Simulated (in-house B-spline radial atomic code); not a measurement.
**Fr⁶⁺: ionisation energy by several methods**

How far do functionals differ on the ionisation energy of Fr⁶⁺? Each run solves Fr⁶⁺ and then the next ion ([Xe] 4f14 5d10 6s2).

Program: in-house B-spline radial atomic code version 1. Level of theory: non-relativistic, several functionals, spin-polarised, exact exchange averaged over the configuration; spherical all-electron atom at the radial basis limit. These are calculated values, not measurements, unless marked.

## (1) What is computed

```
element       : francium (Z = 87)
charge        : +6
electrons     : 81
configuration : [Xe] 4f14 5d10 6s2 6p1
nucleus       : point
```

The outer shells:

[Xe] 4f14 5d10 6s2 6p1
```
[Xe] core
4f [↑↓][↑↓][↑↓][↑↓][↑↓][↑↓][↑↓]
5d [↑↓][↑↓][↑↓][↑↓][↑↓]
6s [↑↓]
6p [↑ ][  ][  ]
```

Where spins are not typed, each open shell is filled with up spins first.

## (2) LC-ωPBE

Settings of the run:

```ini
Z = 87
electrons = 81.0
configuration = [Xe] 4f14 5d10 6s2 6p1
hamiltonian = nr
method = lc_wpbe
spin_polarised = True
exact_exchange = averaged over the configuration
```

Command:

```
> python run_scf.py task.json out
```

The settings of every run stand in task.json; they run in order.

The program writes no log. Results of the run, from its result record (rounded, main fields):

```text
{
  "status": "converged",
  "scf [iteration, energy, orbital gradient]": [
    [1, -22455.2787171, 1.16],
    [2, -22464.7809569, 0.536],
    [3, -22471.1751209, 0.108],
    [4, -22471.3384527, 0.0333],
    [5, -22471.3526177, 0.011],
    [6, -22471.3541358, 0.0022],
    [7, -22471.3542154, 0.000393],
    [8, -22471.3542171, 8.09e-05],
    [9, -22471.3542171, 5.74e-06],
    [10, -22471.3542171, 3.57e-07]
  ],
  "energy [hartree]": {"total": -22471.3542171, "kinetic": 22466.5014166, "nuclear": -53177.3816514, "coulomb": 8634.89806557, "exact_exchange": -17.7568103683, "xc": -377.61523753},
  "orbitals [hartree, bohr; first row names the columns]": [
    ["name", "occ", "eps", "<r>", "<r^2>", "<1/r>", "r_max", "density_at_nucleus", "spin_orbit_zeta"],
    ["1s up", 1.0, -3288.0394, 0.017388, 0.0004039, 86.449, 0.011543, 207050.0, "-"],
    ["1s down", 1.0, -3288.0382, 0.017388, 0.0004039, 86.449, 0.011543, 207050.0, "-"],
    ["2s up", 1.0, -564.67481, 0.072941, 0.0062319, 20.443, 0.062558, 23120.0, "-"],
    ["2s down", 1.0, -564.67433, 0.072941, 0.0062319, 20.443, 0.062558, 23120.0, "-"],
    ["2p up", 3.0, -545.1682, 0.061556, 0.0045837, 20.484, 0.048457, "-", 53.343],
    ["2p down", 3.0, -545.16719, 0.061556, 0.0045837, 20.484, 0.048458, "-", 53.343],
    ["3s up", 1.0, -140.69123, 0.18249, 0.037917, 8.0031, 0.16974, 5284.9, "-"],
    ["3s down", 1.0, -140.69052, 0.18249, 0.037917, 8.0031, 0.16974, 5284.9, "-"],
    ["3p up", 3.0, -131.28757, 0.17334, 0.034705, 7.9634, 0.15925, "-", 11.872],
    ["3p down", 3.0, -131.28664, 0.17334, 0.034705, 7.9634, 0.15925, "-", 11.872],
    ["3d up", 5.0, -113.74607, 0.1506, 0.026424, 7.9068, 0.12451, "-", 1.9548],
    ["3d down", 5.0, -113.7452, 0.1506, 0.026424, 7.9068, 0.12451, "-", 1.9548],
    ["4s up", 1.0, -35.580773, 0.39388, 0.17449, 3.5765, 0.37331, 1374.7, "-"],
    ["4s down", 1.0, -35.579419, 0.39387, 0.17448, 3.5765, 0.37331, 1374.7, "-"],
    ["4p up", 3.0, -31.342758, 0.39472, 0.17649, 3.4955, 0.37075, "-", 2.9571],
    ["4p down", 3.0, -31.341289, 0.39472, 0.17648, 3.4955, 0.37075, "-", 2.9571],
    ["4d up", 5.0, -23.481361, 0.39426, 0.17868, 3.3335, 0.35964, "-", 0.43744],
    ["4d down", 5.0, -23.479787, 0.39425, 0.17866, 3.3336, 0.35965, "-", 0.43746],
    ["5s up", 1.0, -9.1500436, 0.83826, 0.7842, 1.6018, 0.78773, 321.68, "-"],
    ["5s down", 1.0, -9.1455252, 0.83807, 0.7837, 1.602, 0.78783, 321.7, "-"],
    ["5p up", 3.0, -7.6041705, 0.88329, 0.8748, 1.5067, 0.81863, "-", 0.63495],
    ["5p down", 3.0, -7.5992513, 0.88291, 0.87383, 1.507, 0.81877, "-", 0.63512],
    ["4f up", 7.0, -12.694514, 0.38945, 0.17846, 3.0652, 0.31055, "-", 0.084147],
    ["4f down", 7.0, -12.692847, 0.38942, 0.17843, 3.0653, 0.31055, "-", 0.084156],
    ["5d up", 5.0, -4.9446332, 1.0086, 1.154, 1.2963, 0.90046, "-", 0.07406],
    ["5d down", 5.0, -4.9369005, 1.0063, 1.1477, 1.2988, 0.90023, "-", 0.074346],
    ["6s up", 1.0, -3.1549981, 1.7976, 3.5782, 0.71623, 1.6945, 68.335, "-"],
    ["6s down", 1.0, -3.0925529, 1.7905, 3.554, 0.72089, 1.6846, 69.686, "-"],
    ["6p up", 1.0, -2.6872782, 1.9545, 4.2376, 0.65716, 1.8376, "-", 0.1286]
  ],
  "sum_r [bohr^k]": {"-1": 611.2343, "1": 38.60395, "2": 35.97419},
  "density_at_nucleus [bohr^-3]": 474442.1,
  "spin_density_at_nucleus [bohr^-3]": -1.42287,
  "mass_velocity [hartree]": -4908.248,
  "darwin [hartree]": 3452.654,
  "radius_at_0.001 [bohr]": 3.281,
  "radius_enclosing_fraction [bohr]": {"0.5": 0.3348, "0.9": 1.09, "0.99": 2.198},
  "slater [hartree]": {
    "F0(6s up,6s up)": 0.49952,
    "F0(6s up,6s down)": 0.50048,
    "F0(6s up,6p up)": 0.4777,
    "G1(6s up,6p up)": 0.33095,
    "F0(6s down,6s down)": 0.50145,
    "F0(6s down,6p up)": 0.47848,
    "F0(6p up,6p up)": 0.4594,
    "F2(6p up,6p up)": 0.25498
  },
  "ionisation_energy [hartree]": 2.72505027
}
```

Wall time 1.9 s (1 thread, shared host).

The run also solves the next ion with the same method; the record keeps the difference, ionisation_energy. radius_at_0.001 is where the density falls to 0.001 electrons per bohr³.

Radial density 4πr²n(r) and radial functions P(r) = rR(r):

```csv
r (bohr),4πr²n,6s down,6p up
0.00165,12.18,0.0422,0.0018
0.00256,25.03,0.0602,0.0041
0.00397,47.15,0.0816,0.0094
0.00616,77.85,0.1014,0.0205
0.00954,105.6,0.1071,0.0422
0.0148,111.6,0.0767,0.0797
0.0229,104.0,-0.0096,0.1292
0.0355,130.3,-0.1304,0.1593
0.0551,159.9,-0.1651,0.0953
0.0854,135.3,0.0268,-0.0997
0.132,153.0,0.2455,-0.2210
0.205,105.4,-0.0139,0.0509
0.318,109.5,-0.3463,0.3159
0.493,57.98,0.1856,-0.1436
0.764,30.98,0.4554,-0.4601
1.18,14.85,-0.4650,0.2873
1.84,3.474,-0.8923,0.8739
2.85,0.4285,-0.3359,0.4376
4.41,0.004105,-0.0275,0.0510
6.84,5.466e-07,-0.0003,0.0007
```

On the record's full grid the radial density has clear maxima near r = 0.012, 0.055, 0.13, 0.32 bohr.

## (3) M06-2X

The settings differ from step 2 so:

```diff
@@ -4,3 +4,3 @@
 hamiltonian = nr
-method = lc_wpbe
+method = m062x
 spin_polarised = True
```

From the record:

```text
{
  "status": "converged",
  "scf [iteration, energy, orbital gradient]": [
    [1, -22474.5215902, 0.358],
    [2, -22474.5478037, 0.00596],
    [3, -22474.5482518, 0.00188],
    [4, -22474.5482614, 0.00106],
    [5, -22474.5482639, 0.000135],
    [6, -22474.5482639, 3.59e-05],
    [7, -22474.548264, 1.18e-05],
    [8, -22474.548264, 2.08e-06],
    [9, -22474.548264, 3.83e-07]
  ],
  "energy [hartree]": {"total": -22474.548264, "kinetic": 22469.6084876, "nuclear": -53183.4674342, "coulomb": 8638.00259282, "exact_exchange": -211.780639126, "xc": -186.911271107},
  "orbitals [hartree, bohr; first row names the columns]": [
    ["name", "occ", "eps", "<r>"],
    ["1s up", 1.0, -3299.2737, 0.017394],
    ["1s down", 1.0, -3299.2715, 0.017394],
    ["2s up", 1.0, -569.01333, 0.072967],
    ["2s down", 1.0, -569.01194, 0.072967],
    ["2p up", 3.0, -549.53522, 0.061555],
    ["2p down", 3.0, -549.53359, 0.061555],
    ["3s up", 1.0, -142.75439, 0.18266],
    ["3s down", 1.0, -142.75231, 0.18266],
    ["3p up", 3.0, -133.26517, 0.17343],
    ["3p down", 3.0, -133.26277, 0.17343],
    ["3d up", 5.0, -115.44329, 0.15066],
    ["3d down", 5.0, -115.44217, 0.15066],
    ["4s up", 1.0, -36.476355, 0.39452],
    ["4s down", 1.0, -36.472421, 0.3945],
    ["4p up", 3.0, -32.195289, 0.39501],
    ["4p down", 3.0, -32.190875, 0.39501],
    ["4d up", 5.0, -24.200627, 0.39402],
    ["4d down", 5.0, -24.198028, 0.394],
    ["5s up", 1.0, -9.4064848, 0.83701],
    ["5s down", 1.0, -9.3999956, 0.83664],
    ["5p up", 3.0, -7.7825659, 0.88213],
    ["5p down", 3.0, -7.7746811, 0.88129],
    ["4f up", 7.0, -13.134393, 0.38904],
    ["4f down", 7.0, -13.132491, 0.38902],
    ["5d up", 5.0, -4.9723156, 1.0073],
    ["5d down", 5.0, -4.9637862, 1.0038],
    ["6s up", 1.0, -3.0894363, 1.8002],
    ["6s down", 1.0, -3.0156517, 1.8151],
    ["6p up", 1.0, -2.625141, 1.9602]
  ],
  "sum_r [bohr^k]": {"-1": 611.3042, "1": 38.60303, "2": 36.02757},
  "ionisation_energy [hartree]": 2.7097334
}
```

Run time: 0.56 s. Hardware: 1 thread, shared host.

Meta-GGA runs start from a PBE run whose iterations are not counted.

## (4) CAM-B3LYP

The settings differ from step 3 so:

```diff
@@ -4,3 +4,3 @@
 hamiltonian = nr
-method = m062x
+method = camb3lyp
 spin_polarised = True
```

From the record:

```text
{
  "status": "converged",
  "scf [iteration, energy, orbital gradient]": [
    [1, -22457.2206453, 1.14],
    [2, -22466.6398093, 0.534],
    [3, -22473.1314574, 0.107],
    [4, -22473.3077288, 0.0306],
    [5, -22473.3215051, 0.0115],
    [6, -22473.3232204, 0.0024],
    [7, -22473.3233113, 0.000291],
    [8, -22473.3233119, 2.83e-05],
    [9, -22473.3233119, 2.96e-06],
    [10, -22473.3233119, 7.72e-08]
  ],
  "energy [hartree]": {"total": -22473.3233119, "kinetic": 22468.9790508, "nuclear": -53180.2060763, "coulomb": 8635.31747696, "exact_exchange": -81.2841348534, "xc": -316.129628522},
  "orbitals [hartree, bohr; first row names the columns]": [
    ["name", "occ", "eps", "<r>"],
    ["1s up", 1.0, -3292.6509, 0.017388],
    ["1s down", 1.0, -3292.6493, 0.017388],
    ["2s up", 1.0, -566.53776, 0.072935],
    ["2s down", 1.0, -566.53707, 0.072935],
    ["2p up", 3.0, -546.89073, 0.061557],
    ["2p down", 3.0, -546.88943, 0.061557],
    ["3s up", 1.0, -141.53454, 0.18244],
    ["3s down", 1.0, -141.5335, 0.18244],
    ["3p up", 3.0, -132.04761, 0.17332],
    ["3p down", 3.0, -132.04618, 0.17332],
    ["3d up", 5.0, -114.36954, 0.15062],
    ["3d down", 5.0, -114.36851, 0.15062],
    ["4s up", 1.0, -35.944921, 0.39368],
    ["4s down", 1.0, -35.942844, 0.39367],
    ["4p up", 3.0, -31.658984, 0.39455],
    ["4p down", 3.0, -31.656564, 0.39455],
    ["4d up", 5.0, -23.71312, 0.3941],
    ["4d down", 5.0, -23.711187, 0.39408],
    ["5s up", 1.0, -9.2099729, 0.83784],
    ["5s down", 1.0, -9.204242, 0.83775],
    ["5p up", 3.0, -7.6259619, 0.88277],
    ["5p down", 3.0, -7.6196496, 0.88246],
    ["4f up", 7.0, -12.797801, 0.38933],
    ["4f down", 7.0, -12.796027, 0.3893],
    ["5d up", 5.0, -4.9081111, 1.0091],
    ["5d down", 5.0, -4.9005073, 1.007],
    ["6s up", 1.0, -3.0997214, 1.8011],
    ["6s down", 1.0, -3.0465745, 1.7992],
    ["6p up", 1.0, -2.6329467, 1.9632]
  ],
  "sum_r [bohr^k]": {"-1": 611.2667, "1": 38.62213, "2": 36.05881},
  "ionisation_energy [hartree]": 2.72947296
}
```

Run time: 2 s. Hardware: 1 thread, shared host.

## (5) ωB97X

The settings differ from step 4 so:

```diff
@@ -4,3 +4,3 @@
 hamiltonian = nr
-method = camb3lyp
+method = wb97x
 spin_polarised = True
```

From the record:

```text
{
  "status": "converged",
  "scf [iteration, energy, orbital gradient]": [
    [1, -22456.9535247, 1.16],
    [2, -22466.734116, 0.53],
    [3, -22472.9301787, 0.106],
    [4, -22473.101927, 0.0359],
    [5, -22473.1167082, 0.0107],
    [6, -22473.1182742, 0.00256],
    [7, -22473.1183811, 0.000533],
    [8, -22473.1183826, 0.000107],
    [9, -22473.1183827, 5.84e-06],
    [10, -22473.1183827, 4.92e-07]
  ],
  "energy [hartree]": {"total": -22473.1183827, "kinetic": 22468.5340831, "nuclear": -53180.6301651, "coulomb": 8636.16916802, "exact_exchange": -73.1443454004, "xc": -324.047123298},
  "orbitals [hartree, bohr; first row names the columns]": [
    ["name", "occ", "eps", "<r>"],
    ["1s up", 1.0, -3291.8038, 0.017388],
    ["1s down", 1.0, -3291.8023, 0.017388],
    ["2s up", 1.0, -566.25179, 0.072936],
    ["2s down", 1.0, -566.25104, 0.072936],
    ["2p up", 3.0, -546.59397, 0.06156],
    ["2p down", 3.0, -546.59261, 0.06156],
    ["3s up", 1.0, -141.43015, 0.18246],
    ["3s down", 1.0, -141.42913, 0.18245],
    ["3p up", 3.0, -131.94851, 0.17334],
    ["3p down", 3.0, -131.94713, 0.17334],
    ["3d up", 5.0, -114.29805, 0.15062],
    ["3d down", 5.0, -114.297, 0.15062],
    ["4s up", 1.0, -35.913931, 0.39365],
    ["4s down", 1.0, -35.912078, 0.39364],
    ["4p up", 3.0, -31.634044, 0.39452],
    ["4p down", 3.0, -31.631867, 0.39451],
    ["4d up", 5.0, -23.70454, 0.39402],
    ["4d down", 5.0, -23.7027, 0.39401],
    ["5s up", 1.0, -9.2353019, 0.83816],
    ["5s down", 1.0, -9.2293849, 0.83818],
    ["5p up", 3.0, -7.6584971, 0.88284],
    ["5p down", 3.0, -7.6523951, 0.88272],
    ["4f up", 7.0, -12.813437, 0.38919],
    ["4f down", 7.0, -12.811652, 0.38916],
    ["5d up", 5.0, -4.9501709, 1.0078],
    ["5d down", 5.0, -4.9436408, 1.0064],
    ["6s up", 1.0, -3.1289566, 1.7983],
    ["6s down", 1.0, -3.0876968, 1.8001],
    ["6p up", 1.0, -2.6611988, 1.9537]
  ],
  "sum_r [bohr^k]": {"-1": 611.2716, "1": 38.60006, "2": 35.9703},
  "ionisation_energy [hartree]": 2.71658566
}
```

Run time: 1.8 s. Hardware: 1 thread, shared host.

## (6) HSE06

The settings differ from step 5 so:

```diff
@@ -4,3 +4,3 @@
 hamiltonian = nr
-method = wb97x
+method = hse06
 spin_polarised = True
```

From the record:

```text
{
  "status": "converged",
  "scf [iteration, energy, orbital gradient]": [
    [1, -22455.6931736, 1.17],
    [2, -22464.9020166, 0.529],
    [3, -22471.5843277, 0.106],
    [4, -22471.7701154, 0.0307],
    [5, -22471.7838142, 0.011],
    [6, -22471.7857421, 0.00234],
    [7, -22471.7858339, 0.000288],
    [8, -22471.7858345, 1.52e-05],
    [9, -22471.7858345, 1.94e-06],
    [10, -22471.7858345, 3.2e-08]
  ],
  "energy [hartree]": {"total": -22471.7858345, "kinetic": 22467.1042153, "nuclear": -53178.2946905, "coulomb": 8635.35385492, "exact_exchange": -96.8082008548, "xc": -299.141013307},
  "orbitals [hartree, bohr; first row names the columns]": [
    ["name", "occ", "eps", "<r>"],
    ["1s up", 1.0, -3293.7447, 0.017388],
    ["1s down", 1.0, -3293.7431, 0.017388],
    ["2s up", 1.0, -566.99812, 0.072933],
    ["2s down", 1.0, -566.99741, 0.072933],
    ["2p up", 3.0, -547.23834, 0.061564],
    ["2p down", 3.0, -547.23697, 0.061565],
    ["3s up", 1.0, -141.73329, 0.18241],
    ["3s down", 1.0, -141.73221, 0.18241],
    ["3p up", 3.0, -132.2028, 0.17332],
    ["3p down", 3.0, -132.20126, 0.17332],
    ["3d up", 5.0, -114.48019, 0.15064],
    ["3d down", 5.0, -114.47914, 0.15064],
    ["4s up", 1.0, -36.02553, 0.39341],
    ["4s down", 1.0, -36.023364, 0.39341],
    ["4p up", 3.0, -31.715487, 0.39434],
    ["4p down", 3.0, -31.712885, 0.39434],
    ["4d up", 5.0, -23.734991, 0.39392],
    ["4d down", 5.0, -23.733025, 0.39391],
    ["5s up", 1.0, -9.1803569, 0.83822],
    ["5s down", 1.0, -9.1735877, 0.83817],
    ["5p up", 3.0, -7.5838132, 0.88287],
    ["5p down", 3.0, -7.5763695, 0.88258],
    ["4f up", 7.0, -12.773614, 0.38921],
    ["4f down", 7.0, -12.771835, 0.38919],
    ["5d up", 5.0, -4.8482443, 1.0087],
    ["5d down", 5.0, -4.8399621, 1.0067],
    ["6s up", 1.0, -3.0225219, 1.8011],
    ["6s down", 1.0, -2.9699001, 1.7977],
    ["6p up", 1.0, -2.5567236, 1.9632]
  ],
  "sum_r [bohr^k]": {"-1": 611.2448, "1": 38.61343, "2": 36.02353},
  "ionisation_energy [hartree]": 2.71935877
}
```

Run time: 1.4 s. Hardware: 1 thread, shared host.

## (7) PBE0

The settings differ from step 6 so:

```diff
@@ -4,3 +4,3 @@
 hamiltonian = nr
-method = hse06
+method = pbe0
 spin_polarised = True
```

From the record:

```text
{
  "status": "converged",
  "scf [iteration, energy, orbital gradient]": [
    [1, -22456.1359531, 1.15],
    [2, -22465.4296167, 0.531],
    [3, -22472.0536972, 0.106],
    [4, -22472.237348, 0.031],
    [5, -22472.2510512, 0.0112],
    [6, -22472.2529238, 0.00239],
    [7, -22472.2530158, 0.000275],
    [8, -22472.2530164, 2.43e-05],
    [9, -22472.2530164, 2.18e-06],
    [10, -22472.2530164, 5.73e-08]
  ],
  "energy [hartree]": {"total": -22472.2530164, "kinetic": 22467.5673737, "nuclear": -53179.1429497, "coulomb": 8635.73072854, "exact_exchange": -98.048723684, "xc": -298.359445237},
  "orbitals [hartree, bohr; first row names the columns]": [
    ["name", "occ", "eps", "<r>"],
    ["1s up", 1.0, -3293.7664, 0.017388],
    ["1s down", 1.0, -3293.7648, 0.017388],
    ["2s up", 1.0, -567.02346, 0.072934],
    ["2s down", 1.0, -567.02275, 0.072934],
    ["2p up", 3.0, -547.29382, 0.061563],
    ["2p down", 3.0, -547.29245, 0.061563],
    ["3s up", 1.0, -141.75114, 0.18242],
    ["3s down", 1.0, -141.75004, 0.18242],
    ["3p up", 3.0, -132.22846, 0.17332],
    ["3p down", 3.0, -132.22692, 0.17332],
    ["3d up", 5.0, -114.50655, 0.15063],
    ["3d down", 5.0, -114.50551, 0.15063],
    ["4s up", 1.0, -36.036493, 0.39348],
    ["4s down", 1.0, -36.034282, 0.39347],
    ["4p up", 3.0, -31.730033, 0.39439],
    ["4p down", 3.0, -31.727397, 0.39439],
    ["4d up", 5.0, -23.752287, 0.39396],
    ["4d down", 5.0, -23.750309, 0.39394],
    ["5s up", 1.0, -9.1968791, 0.83811],
    ["5s down", 1.0, -9.1906648, 0.83804],
    ["5p up", 3.0, -7.6007554, 0.88278],
    ["5p down", 3.0, -7.5938297, 0.88242],
    ["4f up", 7.0, -12.792808, 0.38923],
    ["4f down", 7.0, -12.791034, 0.38921],
    ["5d up", 5.0, -4.8652041, 1.0086],
    ["5d down", 5.0, -4.8569802, 1.0063],
    ["6s up", 1.0, -3.0388029, 1.7998],
    ["6s down", 1.0, -2.9819728, 1.7978],
    ["6p up", 1.0, -2.5721933, 1.9617]
  ],
  "sum_r [bohr^k]": {"-1": 611.2545, "1": 38.6084, "2": 36.00881},
  "ionisation_energy [hartree]": 2.71757166
}
```

It took 0.5 s on 1 thread, shared host.

## (8) The ladder

| method | rung | total energy (hartree) | ΔSCF (eV) | −ε highest (eV) | ΔSCF less tabulated (eV) |
| --- | --- | --- | --- | --- | --- |
| M06-2X | global hybrid | -22474.5483 | 73.736 | 71.434 (6p up) | -6.264 |
| PBE0 | global hybrid | -22472.2530 | 73.949 | 69.993 (6p up) | -6.051 |
| LC-ωPBE | range-separated hybrid | -22471.3542 | 74.152 | 73.125 (6p up) | -5.848 |
| CAM-B3LYP | range-separated hybrid | -22473.3233 | 74.273 | 71.646 (6p up) | -5.727 |
| ωB97X | range-separated hybrid | -22473.1184 | 73.922 | 72.415 (6p up) | -6.078 |
| HSE06 | range-separated hybrid | -22471.7858 | 73.998 | 69.572 (6p up) | -6.002 |

What this shows: Tables give 80 ± 2 eV (tabulated theoretical; NIST Atomic Spectra Database) for the ionisation energy. CAM-B3LYP misses by -5.727 eV, the least, and M06-2X by -6.264 eV (7.8 %), the most. All methods miss on the same side by much the same amount, which points to something that they share. These runs lack relativity altogether, which can outweigh the gaps between the methods, so the nearest may be so by luck. These runs leave out relativity, which matters at this nuclear charge. Open shells are averaged (over orientations, and over spins where the run is restricted), while tables refer to the lowest levels.

Cost against accuracy (CPU time on one thread of a shared host; * marks runs that also wrote radial tables):

| method | CPU time | miss (eV) |
| --- | --- | --- |
| PBE0 | 0.5 s | -6.051 |
| M06-2X* | 0.56 s | -6.264 |
| HSE06* | 1.4 s | -6.002 |
| ωB97X* | 1.8 s | -6.078 |
| LC-ωPBE* | 1.9 s | -5.848 |
| CAM-B3LYP* | 2 s | -5.727 |
